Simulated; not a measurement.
# LiHf2O2: a trial structure relaxed

Aim: relax a trial structure of LiHf2O2 and see where it ends.

Method: DFT PBE, scalar-relativistic, plane waves, PAW.

**1. The system as given**

The structure is tetragonal, space group P4/mbm (No. 127). The conventional cell has a = 6.251 Å, b = 6.251 Å, c = 3.766 Å, α = 90.00°, β = 90.00°, γ = 90.00°. Li (site symmetry 4/m) has 4 O at 2.48 Å as nearest neighbours. Hf (site symmetry m2m) is surrounded by 6 O at 2.61 to 2.66 Å and 4 Li at 2.98 Å. O (site symmetry m2m) is surrounded by 1 O at 2.16 Å and 2 Li at 2.48 Å and 6 Hf at 2.61 to 2.66 Å.

As a file:

```
Li Hf O
1.0
     6.25078    0.00000    0.00000
     0.00000    6.25078    0.00000
     0.00000    0.00000    3.76550
Li Hf O
2 4 4
Direct
  0.00000 0.00000 0.00000
  0.50000 0.50000 0.00000
  0.32608 0.82608 0.50000
  0.82608 0.67392 0.50000
  0.17392 0.32608 0.50000
  0.67392 0.17392 0.50000
  0.12223 0.62223 0.00000
  0.62223 0.87777 0.00000
  0.37777 0.12223 0.00000
  0.87777 0.37777 0.00000
```

Recipe of the guess: species swapped into a database cell of Yb2InGe2 (P4/mbm, No. 127), with Hf on the Yb sites, Li on the In sites and O on the Ge sites. Its size is a rough estimate.

**2. The guess as it stands, on a coarse mesh**

input.yaml reads:

```yaml
crystal:
  lattice:
    - [6.25077628, 0.0, 0.0]
    - [0.0, 6.25077628, 0.0]
    - [0.0, 0.0, 3.76550485]
  atoms:
    - { symbol: Li, position: [0.0, 0.0, 0.0] }
    - { symbol: Li, position: [0.5, 0.5, 0.0] }
    - { symbol: Hf, position: [0.326075, 0.826075, 0.5] }
    - { symbol: Hf, position: [0.826075, 0.673925, 0.5] }
    - { symbol: Hf, position: [0.173925, 0.326075, 0.5] }
    - { symbol: Hf, position: [0.673925, 0.173925, 0.5] }
    - { symbol: O, position: [0.12223299, 0.62223299, 0.0] }
    - { symbol: O, position: [0.62223299, 0.87776701, 0.0] }
    - { symbol: O, position: [0.37776701, 0.12223299, 0.0] }
    - { symbol: O, position: [0.87776701, 0.37776701, 0.0] }
basis:
  ecutwfc: 420
kpoints:
  mp_grid: { grid: [4, 4, 4] }
hamiltonian:
  xc: pbe
scf:
  occupations: { method: gaussian, width: 0.1 }
  lower_state_search: "off"
output:
  forces: true
  stress: true
  eigenvalues: true
```

Launch:

```console
> dft run input.yaml --threads 1 --pin off --max-ram 2560MiB --backend cpu --events-out ev --progress --plain --runs-dir out
```

Standard output, shortened:

```text
Warning: RAYON_NUM_THREADS=1 ignored (pool sized by the plan → 1); use --threads N
[...]
Pseudopotentials: kind: paw
Pseudopotential: Li, paw, valence charge 3, recommended cutoff 420 eV (normal), Li.paw
Pseudopotential: Hf, paw, valence charge 26, recommended cutoff 420 eV (normal), Hf.paw
Pseudopotential: O, paw, valence charge 6, recommended cutoff 420 eV (normal), O.paw
Functional definition: PBE
[...]
Crystal: 10 atoms, lattice volume = 147.127 Å³
Basis set: ecut = 420 eV, 2905 PW (Γ), exchange–correlation on 90×90×54 points (8 copies of the dense FFT grid, shifted against one another)
Bands: 81, of which v1, the nominal top of the filled ones, is band 67 counted from 1 (66 counted from 0)
Symmetry: 16 space group operations
[...]
Entropy (-TS):   -0.039440 eV (-3.944 meV/atom)
Fermi energy:    15.101287 eV
[...]
--- Forces (eV/Å), atoms counted from 1 ---
  atom   1  Li     0.00000000     0.00000000    -0.00000000
  atom   2  Li     0.00000000    -0.00000000    -0.00000000
  atom   3  Hf     0.38553063     0.38553063     0.00000000
  atom   4  Hf     0.38553063    -0.38553063     0.00000000
  atom   5  Hf    -0.38553063     0.38553063    -0.00000000
  atom   6  Hf    -0.38553063    -0.38553063    -0.00000000
  atom   7  O      2.43724148     2.43724148     0.00000000
  atom   8  O      2.43724148    -2.43724148     0.00000000
[...]
--- Stress (GPa, compression-positive) ---
      -15.105463       0.000000       0.000000
        0.000000     -15.105463       0.000000
        0.000000       0.000000     -20.323841
  P = ⅓ Tr σ = -16.8449 GPa (-168.449 kbar)
--- Band table (eV; the first three rows and the last of 18) ---
[...]
```

Wall time 16 s (1 thread of Arm Neoverse V2, shared host); peak memory 0.49 GiB.

The probe gives pressure -16.8 GPa, largest force 3.45 eV/Å, gap on this mesh none (metal). A guess like this is first relaxed loosely on the coarse mesh.

**3. Coarse relaxation**

Edit input.yaml of step 2 so:

```diff
@@ -29 +29,6 @@
   eigenvalues: true
+relax:
+  adjacent_minimum: "off"
+  f_tol: 0.04
+  max_steps: 70
+  cell: { stress_tol: 0.4 }
```

Launch:

```console
> dft run input.yaml --threads 1 --pin off --max-ram 2560MiB --backend cpu --events-out ev --progress --plain --runs-dir out
```

Standard output:

```text
Warning: RAYON_NUM_THREADS=1 ignored (pool sized by the plan → 1); use --threads N
Engine: dft, aarch64-unknown-linux-gnu
[... 5 set-up lines as earlier in the session ...]
  parameter kappa = 0.804
  parameter beta = 0.06672455060314922
  exchange = pbe_x(kappa = kappa, mu = beta*pi^2/3)
  correlation = pbe_c(beta = beta)
Crystal: 10 atoms, lattice volume = 147.127 Å³
Basis set: ecut = 420 eV, 2905 PW (Γ), exchange–correlation on 90×90×54 points (8 copies of the dense FFT grid, shifted against one another)
Bands: 81, of which v1, the nominal top of the filled ones, is band 67 counted from 1 (66 counted from 0)
[... 1 set-up line as earlier in the session ...]
Space group: P4/mbm (ITA 127), of the structure as read, at distance tolerance 5.3e-5 Å
k-points: 18 of 64
Non-local potential: Li, projectors of the file, l = 0: 3, l = 1: 2, l = 2: 1
Non-local potential: Hf, projectors of the file, l = 0: 3, l = 1: 2, l = 2: 2, l = 3: 3
Non-local potential: O, projectors of the file, l = 0: 2, l = 1: 2, l = 2: 1
PAW form: soft (Blöchl's): semilocal exchange-correlation on the pseudo side does not see the compensation charge
PAW one-centre angular grid: Li, 110 points (default); XC on 64 Gauss nodes
PAW one-centre angular grid: Hf, 590 points (default); XC on 64 Gauss nodes
PAW one-centre angular grid: O, 110 points (default); XC on 64 Gauss nodes
Initial density: superposition of atomic densities (neutral atoms: chi_scale 0, normalization atom), corrected by the library's trained network
Initial wavefunctions: pseudopotential atomic-orbital guess
Functional: x = pbe(κ = 0.804, μ = 0.2195149727645171), c = pbe(β = 0.06672455060314922)
SCF iter   1: F=—  HF=-65563.335845 eV  |F-HF|=—  |Δ(HF+E_count)|=         —  Δρ=8.73e-3  dr2=1.36e-1  ethr=1.77e-3  ⟨swp⟩=4.6  Hψ=4307  notcnv=0
preconditioner: auto → Kerker (q_TF=auto, 2.686 Å⁻¹)  [metal: Δε(μ)=0.012 eV  Ē_g=16.472 eV  σ=0.100 eV  W_gap=0.07  n_scr=46 (ndim 8)  ℏωp=33.8 eV  f_vac=0.000  D(μ)=7.71/eV (n_scr^D=70)]
SCF iter   2: F=—  HF=-65563.320564 eV  |F-HF|=—  |Δ(HF+E_count)|=   1.53e-2  Δρ=4.61e-3  dr2=4.50e-2  ethr=1.02e-4  ⟨swp⟩=1.0  Hψ=1692  notcnv=0  defer=1
SCF iter   3: F=—  HF=-65563.312229 eV  |F-HF|=—  |Δ(HF+E_count)|=   8.33e-3  Δρ=1.11e-3  dr2=3.21e-3  ethr=3.36e-5  ⟨swp⟩=2.0  Hψ=1688  notcnv=0  defer=1
SCF iter   4: F=—  HF=-65563.311627 eV  |F-HF|=—  |Δ(HF+E_count)|=   6.02e-4  Δρ=6.26e-4  dr2=5.25e-4  ethr=2.40e-6  ⟨swp⟩=2.1  Hψ=2602  notcnv=0  defer=1
SCF iter   5: F=—  HF=-65563.311198 eV  |F-HF|=—  |Δ(HF+E_count)|=   4.29e-4  Δρ=2.40e-4  dr2=6.97e-5  ethr=3.91e-7  ⟨swp⟩=2.0  Hψ=2480  notcnv=0  defer=1
SCF iter   6: F=—  HF=-65563.311105 eV  |F-HF|=—  |Δ(HF+E_count)|=   9.38e-5  Δρ=5.81e-5  dr2=8.51e-6  ethr=5.20e-8  ⟨swp⟩=2.0  Hψ=2196  notcnv=0  defer=1
SCF iter   7: F=—  HF=-65563.311103 eV  |F-HF|=—  |Δ(HF+E_count)|=   1.44e-6  Δρ=1.96e-5  dr2=8.75e-7  ethr=6.35e-9  ⟨swp⟩=2.0  Hψ=2589  notcnv=0  defer=1
SCF iter   8: F=—  HF=-65563.311103 eV  |F-HF|=—  |Δ(HF+E_count)|=   3.04e-7  Δρ=6.80e-6  dr2=1.08e-7  ethr=6.53e-10  ⟨swp⟩=2.0  Hψ=2520  notcnv=0  defer=1
SCF iter   9: F=-65563.311103 eV  HF=-65563.311103 eV  |F-HF|=1.07e-8  |Δ(HF+E_count)|=   4.22e-9  Δρ=2.16e-6  dr2=9.50e-9  ethr=7.46e-11  ⟨swp⟩=8.7  Hψ=5569  notcnv=0
SCF 1 converged in 9 iterations: F = -65563.311103 eV  dr2 = 9.50e-9
relax step   1: F+E_penalty+E_count = -65563.31110277 eV  Δ(F+E_penalty+E_count) = +0.000e0 eV  max|allowed force component| = 2.437e0 eV/Å  Δτ_max = 0.0000 Å  P = -16.845 GPa  Ω = 147.127 Å³  (9 SCF iters, dr2 threshold 1.00e-7 eV, accepted)
[... from here on, the SCF cycles and remarks between the steps are left out ...]
relax step   2: F+E_penalty+E_count = -65566.79342525 eV  Δ(F+E_penalty+E_count) = -3.482e0 eV  max|allowed force component| = 1.128e0 eV/Å  Δτ_max = 0.1894 Å  P = -8.200 GPa  Ω = 128.421 Å³  energy of the carried Pulay correction = +4.464e-2 eV  (9 SCF iters, dr2 threshold 1.00e-6 eV, accepted)
relax step   3: F+E_penalty+E_count = -65567.85611330 eV  Δ(F+E_penalty+E_count) = -1.063e0 eV  max|allowed force component| = 8.182e-1 eV/Å  Δτ_max = 0.1243 Å  P = +6.053 GPa  Ω = 115.887 Å³  energy of the carried Pulay correction = +7.813e-2 eV  (9 SCF iters, dr2 threshold 1.00e-6 eV, accepted)
relax step   4: F+E_penalty+E_count = -65568.71451313 eV  Δ(F+E_penalty+E_count) = -8.584e-1 eV  max|allowed force component| = 5.247e-1 eV/Å  Δτ_max = 0.1527 Å  P = +8.200 GPa  Ω = 117.581 Å³  energy of the carried Pulay correction = +7.342e-2 eV  (8 SCF iters, dr2 threshold 1.00e-6 eV, accepted)
relax step   5: F+E_penalty+E_count = -65569.79293126 eV  Δ(F+E_penalty+E_count) = -1.078e0 eV  max|allowed force component| = 5.901e-1 eV/Å  Δτ_max = 0.1912 Å  P = +3.209 GPa  Ω = 128.253 Å³  energy of the carried Pulay correction = +4.507e-2 eV  (9 SCF iters, dr2 threshold 1.00e-6 eV, accepted)
relax step   6: F+E_penalty+E_count = -65570.77741901 eV  Δ(F+E_penalty+E_count) = -9.845e-1 eV  max|allowed force component| = 2.990e-1 eV/Å  Δτ_max = 0.1952 Å  P = +6.556 GPa  Ω = 136.962 Å³  energy of the carried Pulay correction = +2.353e-2 eV  (8 SCF iters, dr2 threshold 1.00e-6 eV, accepted)
relax step   7: F+E_penalty+E_count = -65571.38411546 eV  Δ(F+E_penalty+E_count) = -6.067e-1 eV  max|allowed force component| = 2.533e-1 eV/Å  Δτ_max = 0.1953 Å  P = +0.411 GPa  Ω = 151.343 Å³  energy of the carried Pulay correction = -9.289e-3 eV  (8 SCF iters, dr2 threshold 1.00e-6 eV, accepted)
relax step   8: F+E_penalty+E_count = -65571.49350075 eV  Δ(F+E_penalty+E_count) = -1.094e-1 eV  max|allowed force component| = 2.313e-1 eV/Å  Δτ_max = 0.1945 Å  P = +0.339 GPa  Ω = 158.377 Å³  energy of the carried Pulay correction = -2.422e-2 eV  (7 SCF iters, dr2 threshold 1.00e-6 eV, accepted)
relax step   9: F+E_penalty+E_count = -65571.82256863 eV  Δ(F+E_penalty+E_count) = -3.291e-1 eV  max|allowed force component| = 2.677e-1 eV/Å  Δτ_max = 0.1906 Å  P = +2.927 GPa  Ω = 151.903 Å³  energy of the carried Pulay correction = -1.050e-2 eV  (8 SCF iters, dr2 threshold 1.00e-6 eV, accepted)
relax step  10: F+E_penalty+E_count = -65571.51491495 eV  Δ(F+E_penalty+E_count) = +3.077e-1 eV  max|allowed force component| = 1.009e0 eV/Å  Δτ_max = 0.1949 Å  P = +1.866 GPa  Ω = 153.544 Å³  energy of the carried Pulay correction = -1.403e-2 eV  (7 SCF iters, dr2 threshold 1.00e-6 eV, rejected (line search))
relax step  11: F+E_penalty+E_count = -65571.81291739 eV  Δ(F+E_penalty+E_count) = +9.651e-3 eV  max|allowed force component| = 4.014e-1 eV/Å  Δτ_max = 0.0964 Å  P = -0.456 GPa  Ω = 156.298 Å³  energy of the carried Pulay correction = -1.988e-2 eV  (9 SCF iters, rejected (line search))
relax step  12: F+E_penalty+E_count = -65571.87794927 eV  Δ(F+E_penalty+E_count) = -5.538e-2 eV  max|allowed force component| = 6.835e-2 eV/Å  Δτ_max = 0.0397 Å  P = +0.044 GPa  Ω = 156.255 Å³  energy of the carried Pulay correction = -1.979e-2 eV  (8 SCF iters, accepted)
relax step  13: F+E_penalty+E_count = -65571.88002506 eV  Δ(F+E_penalty+E_count) = -2.076e-3 eV  max|allowed force component| = 8.433e-3 eV/Å  Δτ_max = 0.0140 Å  P = +0.039 GPa  Ω = 156.472 Å³  energy of the carried Pulay correction = -2.024e-2 eV  (6 SCF iters, dr2 threshold 2.92e-7 eV, accepted)
relax step  14: F+E_penalty+E_count = -65571.91236339 eV  Δ(F+E_penalty+E_count) = -3.234e-2 eV  max|allowed force component| = 6.783e-3 eV/Å  Δτ_max = 0.0000 Å  P = +0.348 GPa  Ω = 156.472 Å³  stress off target by 8.45e-1 GPa  SCF on the basis re-selected at this cell (its energy is not comparable with the rows above)  (6 SCF iters)
relax step  15: F+E_penalty+E_count = -65571.91243080 eV  Δ(F+E_penalty+E_count) = -6.740e-5 eV  max|allowed force component| = 3.042e-3 eV/Å  Δτ_max = 0.0102 Å  P = -0.009 GPa  Ω = 156.925 Å³  energy of the carried Pulay correction = -9.244e-4 eV  (5 SCF iters, dr2 threshold 1.00e-6 eV, accepted)
relax step  16: F+E_penalty+E_count = -65571.91313106 eV  Δ(F+E_penalty+E_count) = -7.003e-4 eV  max|allowed force component| = 2.912e-3 eV/Å  Δτ_max = 0.0000 Å  P = -0.005 GPa  Ω = 156.925 Å³  stress off target by 1.15e-2 GPa  SCF on the basis re-selected at this cell (its energy is not comparable with the rows above)  (4 SCF iters)
basis re-selected at this cell: Δ(F+E_penalty+E_count) = -7.003e-4 eV, ΔP = +0.004 GPa vs the last step (what re-selecting the basis moved, of the pressure what is left beyond the Pulay correction that the steps carried, after the strain that the cell walked since its last selection, with what the two solves' SCF thresholds leave and, on support functions, any second-order correction that the steps lacked; it is no measure of the basis error at this ecutwfc). This SCF's stress stands 1.15e-2 GPa from its target on what of the cell is left free (relax.cell.stress_tol is 4.00e-1 GPa) and its largest allowed force component is 2.91e-3 eV/Å (relax.f_tol is 4.00e-2 eV/Å): within both
SCF converged after 4 iterations
Free energy (F): -65571.913131 eV
Harris-Foulkes:  -65571.913131 eV  (|F-HF|=3.78e-10)
Internal energy: -65571.895325 eV  (E = F + TS)
E sigma→0 (E₀):  -65571.904228 eV
Entropy (-TS):   -0.017807 eV (-1.781 meV/atom)
Fermi energy:    13.032709 eV
--- Per-component energies (eV) ---
  E_band       = -642.084247
  E_kinetic    = 2432.535049
  E_local      = -26193.355753  (includes V_loc(G=0)·N_el)
  E_nonlocal   = -4848.523703
  E_hartree    = 11956.473506
  E_xc         = -1514.664133
  E_vxc        = -1465.626887  (∫ρ·V_xc dr)
  E_paw        = -28385.768375  (= ΣΔE_a)
  E_vpaw       = 5519.929853  (= ΣTr[D̂ρ^β])
  E_aug_tail   = 0.009822  (compensation charges beyond the density's cutoff)
  E_ewald      = -19018.601737
  E_smearing   = -0.017807  (= −TS)
  E_closure    = -0.000000  (closes the sum)
  Σ components = -65571.913131   (vs F -65571.913131, Δ=0.00e0)
--- Forces (eV/Å), atoms counted from 1 ---
  atom   1  Li    -0.00000000    -0.00000000     0.00000000
  atom   2  Li     0.00000000     0.00000000     0.00000000
  atom   3  Hf     0.00291212     0.00291212     0.00000000
  atom   4  Hf     0.00291212    -0.00291212     0.00000000
  atom   5  Hf    -0.00291212     0.00291212    -0.00000000
  atom   6  Hf    -0.00291212    -0.00291212    -0.00000000
  atom   7  O     -0.00086998    -0.00086998     0.00000000
  atom   8  O     -0.00086998     0.00086998     0.00000000
  atom   9  O      0.00086998    -0.00086998    -0.00000000
  atom  10  O      0.00086998     0.00086998    -0.00000000
  max |Σ_I F_I| component: 1.95e-18 eV/Å
--- Stress (GPa, compression-positive) ---
       -0.011549      -0.000000      -0.000000
       -0.000000      -0.011549       0.000000
       -0.000000       0.000000       0.007530
  P = ⅓ Tr σ = -0.0052 GPa (-0.052 kbar)
--- Band table (eV; the first three rows and the last of 18) ---
  k-point 0: bands = ["-49.2611", "-49.2374", "-49.2374", "-49.2335", "-32.9210", "-32.9208", "-18.1184", "-18.1078", "-18.0856", "-18.0498", "-18.0498", "-18.0339", "-18.0339", "-18.0220", "-17.8229", "-17.8134", "-17.6949", "-17.6949", "-6.2809", "-6.0752", "-6.0752", "-5.9001", "0.7976", "0.7985", "0.7986", "0.7986", "0.7990", "0.8021", "0.8021", "0.8055", "0.8061", "0.8114", "0.8114", "0.8123", "0.8199", "0.8244", "0.8244", "0.8288", "0.8318", "0.8339", "0.8339", "0.8359", "0.8407", "0.8502", "0.8509", "0.8509", "0.8574", "0.8749", "0.8822", "0.8822", "7.8237", "8.0000", "8.1623", "8.1623", "8.3217", "9.1339", "9.3223", "9.3223", "9.4051", "9.6102", "9.6102", "9.7366", "10.0395", "11.7827", "11.7827", "11.7856", "13.0315", "13.8405", "13.9172", "14.0173", "14.2464", "14.4221", "14.4221", "14.8491", "14.8491", "15.0884", "15.9847", "16.3946", "17.1451", "17.1451", "18.2920"]
[... 3 lines left out ...]
--- Relaxed structure (14 steps of the walk, 12 accepted, 2 SCFs on fresh bases) ---
  F+E_penalty+E_count = -65571.91313106 eV   max|allowed force component| = 2.912e-3 eV/Å   (the final SCF, on the basis selected at the relaxed cell)
  cell:  # Å, volume = 156.9252 Å³
    - [6.264504361108678, -4.503786902883848e-33, 9.40663307910863e-34]
    - [-8.60850408019571e-33, 6.264504361108678, 2.508438275023915e-33]
    - [8.757494794636396e-34, 1.5110981528406558e-33, 3.998703068006832]
  atoms:
    - { symbol: Li, position: [-1.803888363422478e-18, 2.053657521434821e-18, -1.4398168364169134e-33] }
    - { symbol: Li, position: [0.5, 0.5, -9.388393023686947e-34] }
    - { symbol: Hf, position: [0.3210836995049933, 0.821083699504993, 0.5000000000000001] }
    - { symbol: Hf, position: [0.821083699504993, 0.6789163004950071, 0.5000000000000001] }
    - { symbol: Hf, position: [0.17891630049500662, 0.3210836995049933, 0.5000000000000001] }
    - { symbol: Hf, position: [0.6789163004950071, 0.17891630049500662, 0.5000000000000001] }
    - { symbol: O, position: [0.28993839846287045, 0.7899383984628704, 1.4454416871239626e-33] }
    - { symbol: O, position: [0.7899383984628704, 0.7100616015371296, -4.6787931655873754e-35] }
    - { symbol: O, position: [0.21006160153712966, 0.28993839846287045, -4.847315206827317e-34] }
    - { symbol: O, position: [0.7100616015371296, 0.21006160153712966, 9.467617003052037e-34] }
```

Wall time 4.8 min (1 thread of Arm Neoverse V2, shared host); peak memory 0.5 GiB.

The steps of the relaxation:

```csv
step,energy from step 1 (eV/cell),largest force component (eV/Å),pressure (GPa),volume (Å³)
1,0.0000,2.4372,-16.84,147.13
2,-3.4823,1.1281,-8.20,128.42
3,-4.5450,0.8182,6.05,115.89
4,-5.4034,0.5247,8.20,117.58
5,-6.4818,0.5901,3.21,128.25
6,-7.4663,0.2990,6.56,136.96
7,-8.0730,0.2533,0.41,151.34
8,-8.1824,0.2313,0.34,158.38
9,-8.5115,0.2677,2.93,151.90
10,-8.2038,1.0089,1.87,153.54
11,-8.5018,0.4014,-0.46,156.30
12,-8.5668,0.0683,0.04,156.25
13,-8.5689,0.0084,0.04,156.47
14,-8.6013,0.0068,0.35,156.47
15,-8.6013,0.0030,-0.01,156.93
16,-8.6020,0.0029,-0.01,156.93
```

Step 1 is the start. Steps 14, 16 each repeat the geometry before them on a plane-wave basis chosen anew, so the energy can jump there without any move. Steps 10, 11 were tried and not accepted.

|  | before | after | change |
| --- | --- | --- | --- |
| a (Å) | 6.251 | 6.265 | +0.2 % |
| b (Å) | 6.251 | 6.265 | +0.2 % |
| c (Å) | 3.766 | 3.999 | +6.2 % |
| volume (Å³/atom) | 14.71 | 15.69 | +6.7 % |
| shortest distance (Å) | 2.161 | 2.018 | -6.6 % |
| space group (0.01 Å) | P4/mbm | P4/mbm | same |

The run keeps the 16 symmetry operations of the start, so it could not have lowered the symmetry.

(Part 1 of 3 ends here.)
